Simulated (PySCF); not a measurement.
# Na···C2H4···CN: magnetic exchange

Aim: compute the magnetic exchange of Na···C2H4···CN.

Computed with PySCF 2.14.0 and routines of our own; the level stands in each step. Atoms count from 0.

### Step 1. The system as given

9 atoms, charge 0, high-spin multiplicity 3; geometry from: GFN2-xTB fragments, placed rigidly.

The system (radical pair across a spacer): Na···C2H4···CN. The radical centres are 5.00 Å apart, face to face; the spin sites are atom 0 (1 unpaired) and atoms 1, 2 (1 unpaired).

### Step 2. Magnetic exchange: CASSCF and SC-NEVPT2/def2-SVP (2,2)

Job settings and geometry (Å):

```
{"job": {"kind": "cas", "basis": "def2-SVP", "active": "magnetic", "zfs": true}, "charge": 0, "high_spin_multiplicity": 3, "spin_sites": [[[0], 1], [[1, 2], 1]]}
Na     0.126200    -0.000000    -3.161700
C      0.126200    -0.000000     1.843600
N     -1.009500    -0.000000     1.843600
C      0.784400     0.000200    -0.087200
C     -0.532000     0.000200    -0.087400
H      1.355100    -0.914100    -0.087000
H      1.356000     0.913800    -0.088400
H     -1.103500     0.913900    -0.087000
H     -1.102800    -0.914000    -0.088400
```

Level: CASSCF and SC-NEVPT2/def2-SVP spin states, gas phase.

Launch:

```console
$ OMP_NUM_THREADS=1 python exch_run.py task.json out
```

The driver reads the jobs from task.json and runs them one after another.

The program printed:

```text
start orbitals: natural orbitals of the high-spin HF determinant (converged)
active space: 2 electrons in 2 orbitals, 19 closed; orbitals optimised for multiplicities 3 1
macro   0  E = -331.8341989289  dE =  0.000e+00  |g| = 7.093e-02
macro   1  E = -331.8358020304  dE = -1.603e-03  |g| = 3.037e-02
macro   2  E = -331.8366168551  dE = -8.148e-04  |g| = 2.098e-02
macro   3  E = -331.8367877234  dE = -1.709e-04  |g| = 1.479e-02
macro   4  E = -331.8368512637  dE = -6.354e-05  |g| = 8.965e-03
macro   5  E = -331.8368661544  dE = -1.489e-05  |g| = 4.135e-03
macro   6  E = -331.8368722131  dE = -6.059e-06  |g| = 2.598e-03
macro   7  E = -331.8368760940  dE = -3.881e-06  |g| = 1.169e-03
macro   8  E = -331.8368768462  dE = -7.523e-07  |g| = 7.464e-04
macro   9  E = -331.8368771790  dE = -3.327e-07  |g| = 3.481e-04
macro  10  E = -331.8368772679  dE = -8.886e-08  |g| = 2.318e-04
CASSCF converged, mean energy = -331.8368772679
2S+1 = 3  root 0  E(CAS) = -331.82899753  E(NEVPT2) = -332.38162888  occupations 1.000 1.000
2S+1 = 1  root 0  E(CAS) = -331.84475701  E(NEVPT2) = -332.40339096  occupations 1.628 0.372
2S+1 = 1  root 1  E(CAS) = -331.72758096  E(NEVPT2) = -332.37110264  occupations 1.956 0.044
2S+1 = 1  root 2  E(CAS) = -331.58246426  E(NEVPT2) = -332.20971100  occupations 1.997 0.003
D(spin-spin) = -0.0346 cm-1, E/D = 0.028
D(spin-orbit) = 0.0001 cm-1, D(total) = -0.0347 cm-1, E/D = 0.029
```

Run time: 2.8 s. Hardware: 1 thread of Arm Neoverse V1, shared host.

From this job:

```
                   quantity           value
                 J (CASSCF)      -1729 cm⁻¹
                 J (NEVPT2)      -2388 cm⁻¹
low less high spin (NEVPT2)  -13.7 kcal/mol
         diradical index y0            0.37
               zero-field D     -0.035 cm⁻¹
```

Mulliken spin populations of the high-spin state:

```
atom  value (e)
 Na0       1.03
  C1       0.20
  N2       0.27
  C3       0.40
  C4       0.11
  H5       0.00
  H6       0.00
  H7       0.00
  H8       0.00
```

Orbitals, density, ELF and potential are computed afterwards from the orbital file.

The spin density lies nearest to Na0 43 %; C3 16 %; N2 13 %; C1 10 %.

### Step 3. Magnetic exchange: HF/def2-SVP

The job, as its differences from that of step 2:

```diff
@@ -1,2 +1,2 @@
-{"job": {"kind": "cas", "basis": "def2-SVP", "active": "magnetic", "zfs": true}, "charge": 0, "high_spin_multiplicity": 3, "spin_sites": [[[0], 1], [[1, 2], 1]]}
+{"job": {"kind": "bs", "xc": "HF", "basis": "def2-SVP", "rks": true}, "charge": 0, "high_spin_multiplicity": 3, "spin_sites": [[[0], 1], [[1, 2], 1]]}
 Na     0.126200    -0.000000    -3.161700
```

Method: HF/def2-SVP high-spin, broken-symmetry and restricted single points, gas phase.

The program printed:

```text
high-spin state, multiplicity 3
final grid: 77424 points
cycle   1  E = -331.7472021660  dE =  8.265e-01  |g| = 3.511e-01  |ddm| = 2.323e+00
cycle   2  E = -331.8106375814  dE = -6.344e-02  |g| = 2.268e-01  |ddm| = 7.367e-01
cycle   3  E = -331.8346164084  dE = -2.398e-02  |g| = 5.710e-02  |ddm| = 2.513e-01
cycle   4  E = -331.8381821358  dE = -3.566e-03  |g| = 2.794e-02  |ddm| = 1.495e-01
cycle   5  E = -331.8391329821  dE = -9.508e-04  |g| = 1.529e-02  |ddm| = 6.216e-02
cycle   6  E = -331.8399289507  dE = -7.960e-04  |g| = 9.751e-03  |ddm| = 6.732e-02
cycle   7  E = -331.8403942768  dE = -4.653e-04  |g| = 5.186e-03  |ddm| = 6.195e-02
cycle   8  E = -331.8405299043  dE = -1.356e-04  |g| = 2.472e-03  |ddm| = 3.685e-02
cycle   9  E = -331.8405577889  dE = -2.788e-05  |g| = 1.523e-03  |ddm| = 1.528e-02
cycle  10  E = -331.8405677106  dE = -9.922e-06  |g| = 1.040e-03  |ddm| = 6.506e-03
cycle  11  E = -331.8405741973  dE = -6.487e-06  |g| = 5.613e-04  |ddm| = 6.545e-03
cycle  12  E = -331.8405760284  dE = -1.831e-06  |g| = 2.890e-04  |ddm| = 3.886e-03
cycle  13  E = -331.8405764019  dE = -3.736e-07  |g| = 1.653e-04  |ddm| = 1.604e-03
cycle  14  E = -331.8405765104  dE = -1.084e-07  |g| = 9.498e-05  |ddm| = 7.697e-04
cycle  15  E = -331.8405765339  dE = -2.354e-08  |g| = 6.102e-05  |ddm| = 3.029e-04
cycle  16  E = -331.8405765467  dE = -1.283e-08  |g| = 3.745e-05  |ddm| = 2.510e-04
cycle  17  E = -331.8405765527  dE = -6.011e-09  |g| = 2.255e-05  |ddm| = 2.119e-04
converged SCF energy = -331.8405765527

broken-symmetry state, M_S = 0, start: spins of the second site flipped
final grid: 77424 points
cycle   1  E = -331.8417814122  dE = -1.462e-02  |g| = 4.187e-02  |ddm| = 2.308e-01
cycle   2  E = -331.8451153694  dE = -3.334e-03  |g| = 2.194e-02  |ddm| = 1.074e-01
cycle   3  E = -331.8464566883  dE = -1.341e-03  |g| = 1.079e-02  |ddm| = 9.128e-02
cycle   4  E = -331.8466815593  dE = -2.249e-04  |g| = 5.917e-03  |ddm| = 3.263e-02
cycle   5  E = -331.8467955122  dE = -1.140e-04  |g| = 3.146e-03  |ddm| = 3.069e-02
cycle   6  E = -331.8468323888  dE = -3.688e-05  |g| = 1.991e-03  |ddm| = 1.697e-02
cycle   7  E = -331.8468517084  dE = -1.932e-05  |g| = 1.142e-03  |ddm| = 1.390e-02
cycle   8  E = -331.8468583369  dE = -6.629e-06  |g| = 7.242e-04  |ddm| = 5.164e-03
cycle   9  E = -331.8468616845  dE = -3.348e-06  |g| = 3.681e-04  |ddm| = 4.874e-03
cycle  10  E = -331.8468622922  dE = -6.077e-07  |g| = 2.262e-04  |ddm| = 1.859e-03
cycle  11  E = -331.8468625276  dE = -2.354e-07  |g| = 1.204e-04  |ddm| = 1.279e-03
cycle  12  E = -331.8468625916  dE = -6.403e-08  |g| = 6.106e-05  |ddm| = 6.785e-04
cycle  13  E = -331.8468626091  dE = -1.744e-08  |g| = 3.155e-05  |ddm| = 3.925e-04
cycle  14  E = -331.8468626119  dE = -2.885e-09  |g| = 2.127e-05  |ddm| = 1.336e-04
converged SCF energy = -331.8468626119

<S^2> high spin = 2.0564, broken symmetry = 0.9391
E(HS) - E(BS) = 1379.63 cm-1
J_noodleman = -1379.63 cm-1
J_unprojected = -689.82 cm-1
J_yamaguchi = -1234.76 cm-1

restricted closed-shell singlet
final grid: 77424 points
cycle   1  E = -331.7901850724  dE = -4.342e-02  |g| = 3.234e-01  |ddm| = 1.163e+00
cycle   2  E = -331.8076772468  dE = -1.749e-02  |g| = 2.020e-01  |ddm| = 5.916e-01
cycle   3  E = -331.8200894870  dE = -1.241e-02  |g| = 2.592e-02  |ddm| = 2.569e-01
cycle   4  E = -331.8209800895  dE = -8.906e-04  |g| = 1.392e-02  |ddm| = 1.005e-01
cycle   5  E = -331.8212155592  dE = -2.355e-04  |g| = 6.058e-03  |ddm| = 5.650e-02
cycle   6  E = -331.8212721557  dE = -5.660e-05  |g| = 3.098e-03  |ddm| = 3.509e-02
cycle   7  E = -331.8212824304  dE = -1.027e-05  |g| = 1.282e-03  |ddm| = 1.396e-02
cycle   8  E = -331.8212849396  dE = -2.509e-06  |g| = 3.715e-04  |ddm| = 7.973e-03
cycle   9  E = -331.8212851426  dE = -2.031e-07  |g| = 1.162e-04  |ddm| = 2.229e-03
cycle  10  E = -331.8212851574  dE = -1.479e-08  |g| = 5.453e-05  |ddm| = 6.798e-04
cycle  11  E = -331.8212851603  dE = -2.855e-09  |g| = 2.121e-05  |ddm| = 3.207e-04
converged SCF energy = -331.8212851603
```

Wall time 1.6 s (1 thread of Arm Neoverse V1, shared host).

Key values:

```
                                                                           quantity          value
                                                                      J (Yamaguchi)     -1235 cm⁻¹
                                                      low less high spin, projected  -7.3 kcal/mol
closed shell less high spin (no spin gap: the broken-symmetry state lies far lower)  12.1 kcal/mol
```

### Step 4. Magnetic exchange: M06-2X/def2-SVP

The job, as its differences from that of step 3:

```diff
@@ -1,2 +1,2 @@
-{"job": {"kind": "bs", "xc": "HF", "basis": "def2-SVP", "rks": true}, "charge": 0, "high_spin_multiplicity": 3, "spin_sites": [[[0], 1], [[1, 2], 1]]}
+{"job": {"kind": "bs", "xc": "M06-2X", "grid": 2, "basis": "def2-SVP", "rks": true}, "charge": 0, "high_spin_multiplicity": 3, "spin_sites": [[[0], 1], [[1, 2], 1]]}
 Na     0.126200    -0.000000    -3.161700
```

Method: M06-2X/def2-SVP high-spin, broken-symmetry and restricted single points, gas phase.

The program printed:

```text
high-spin state, multiplicity 3
final grid: 77424 points
cycle   1  E = -333.2435195749  dE = -1.907e-02  |g| = 5.187e-02  |ddm| = 4.315e-01
cycle   2  E = -333.2456785801  dE = -2.159e-03  |g| = 3.902e-02  |ddm| = 1.408e-01
cycle   3  E = -333.2467192494  dE = -1.041e-03  |g| = 1.476e-02  |ddm| = 5.710e-02
cycle   4  E = -333.2470956652  dE = -3.764e-04  |g| = 1.219e-02  |ddm| = 4.480e-02
cycle   5  E = -333.2472851990  dE = -1.895e-04  |g| = 3.918e-03  |ddm| = 3.111e-02
cycle   6  E = -333.2473331488  dE = -4.795e-05  |g| = 2.761e-03  |ddm| = 1.734e-02
cycle   7  E = -333.2473496429  dE = -1.649e-05  |g| = 6.256e-04  |ddm| = 1.370e-02
cycle   8  E = -333.2473511648  dE = -1.522e-06  |g| = 2.962e-04  |ddm| = 4.410e-03
cycle   9  E = -333.2473515114  dE = -3.465e-07  |g| = 1.857e-04  |ddm| = 2.308e-03
cycle  10  E = -333.2473515755  dE = -6.412e-08  |g| = 7.493e-05  |ddm| = 7.027e-04
cycle  11  E = -333.2473516061  dE = -3.066e-08  |g| = 4.106e-05  |ddm| = 6.734e-04
cycle  12  E = -333.2473516129  dE = -6.745e-09  |g| = 1.821e-05  |ddm| = 3.522e-04
converged SCF energy = -333.2473516129

broken-symmetry state, M_S = 0, start: spins of the second site flipped
final grid: 77424 points
cycle   1  E = -333.2616993680  dE = -1.589e-02  |g| = 2.579e-02  |ddm| = 4.071e-01
cycle   2  E = -333.2660844727  dE = -4.385e-03  |g| = 1.928e-02  |ddm| = 2.079e-01
cycle   3  E = -333.2674077123  dE = -1.323e-03  |g| = 1.297e-02  |ddm| = 8.888e-02
cycle   4  E = -333.2685327047  dE = -1.125e-03  |g| = 1.108e-02  |ddm| = 1.216e-01
cycle   5  E = -333.2688039825  dE = -2.713e-04  |g| = 8.172e-03  |ddm| = 3.349e-02
cycle   6  E = -333.2692746943  dE = -4.707e-04  |g| = 5.584e-03  |ddm| = 6.580e-02
cycle   7  E = -333.2660752840  dE =  3.199e-03  |g| = 3.453e-02  |ddm| = 2.339e-01
cycle   8  E = -333.2686361381  dE = -2.561e-03  |g| = 1.872e-02  |ddm| = 8.027e-02
cycle   9  E = -333.2691035118  dE = -4.674e-04  |g| = 1.437e-02  |ddm| = 3.184e-02
cycle  10  E = -333.2696979004  dE = -5.944e-04  |g| = 2.852e-03  |ddm| = 9.519e-02
cycle  11  E = -333.2697245827  dE = -2.668e-05  |g| = 3.863e-03  |ddm| = 5.471e-02
cycle  12  E = -333.2697720624  dE = -4.748e-05  |g| = 1.089e-03  |ddm| = 1.631e-02
cycle  13  E = -333.2697811734  dE = -9.111e-06  |g| = 4.970e-04  |ddm| = 1.594e-02
cycle  14  E = -333.2697832159  dE = -2.043e-06  |g| = 3.265e-04  |ddm| = 1.058e-02
cycle  15  E = -333.2697837372  dE = -5.213e-07  |g| = 1.074e-04  |ddm| = 3.664e-03
cycle  16  E = -333.2697837916  dE = -5.440e-08  |g| = 4.637e-05  |ddm| = 1.461e-03
cycle  17  E = -333.2697838005  dE = -8.914e-09  |g| = 1.236e-05  |ddm| = 4.779e-04
converged SCF energy = -333.2697838005

<S^2> high spin = 2.0060, broken symmetry = 0.2564
E(HS) - E(BS) = 4923.30 cm-1
J_noodleman = -4923.30 cm-1
J_unprojected = -2461.65 cm-1
J_yamaguchi = -2813.85 cm-1

restricted closed-shell singlet
final grid: 77424 points
cycle   1  E = -332.8183617194  dE =  3.838e-01  |g| = 9.304e-01  |ddm| = 2.373e+00
cycle   2  E = -332.7686608708  dE =  4.970e-02  |g| = 1.232e+00  |ddm| = 2.807e+00
cycle   3  E = -333.2144228011  dE = -4.458e-01  |g| = 3.238e-01  |ddm| = 1.247e+00
cycle   4  E = -333.2670468771  dE = -5.262e-02  |g| = 4.750e-02  |ddm| = 7.566e-01
cycle   5  E = -333.2676862021  dE = -6.393e-04  |g| = 6.138e-02  |ddm| = 1.975e-01
cycle   6  E = -333.2684627359  dE = -7.765e-04  |g| = 3.109e-02  |ddm| = 5.681e-02
cycle   7  E = -333.2686852484  dE = -2.225e-04  |g| = 1.629e-02  |ddm| = 2.610e-02
cycle   8  E = -333.2687864289  dE = -1.012e-04  |g| = 4.887e-03  |ddm| = 2.466e-02
cycle   9  E = -333.2687990031  dE = -1.257e-05  |g| = 8.119e-04  |ddm| = 1.637e-02
cycle  10  E = -333.2687996262  dE = -6.231e-07  |g| = 3.127e-04  |ddm| = 6.203e-03
cycle  11  E = -333.2687996951  dE = -6.893e-08  |g| = 9.910e-05  |ddm| = 1.590e-03
cycle  12  E = -333.2687997025  dE = -7.412e-09  |g| = 5.431e-05  |ddm| = 3.880e-04
converged SCF energy = -333.2687997025
```

Run time: 27 s. Hardware: 1 thread of Arm Neoverse V1, shared host.

J and the spin gap of this run are not to be taken as properties: the broken-symmetry state has ⟨S²⟩ 0.26 where antiparallel sites give about 1.0, so the electrons meant to stay apart are largely paired.

From this job:

```
                   quantity           value
closed shell less high spin  -13.5 kcal/mol
```

[end of part 1 of 2]
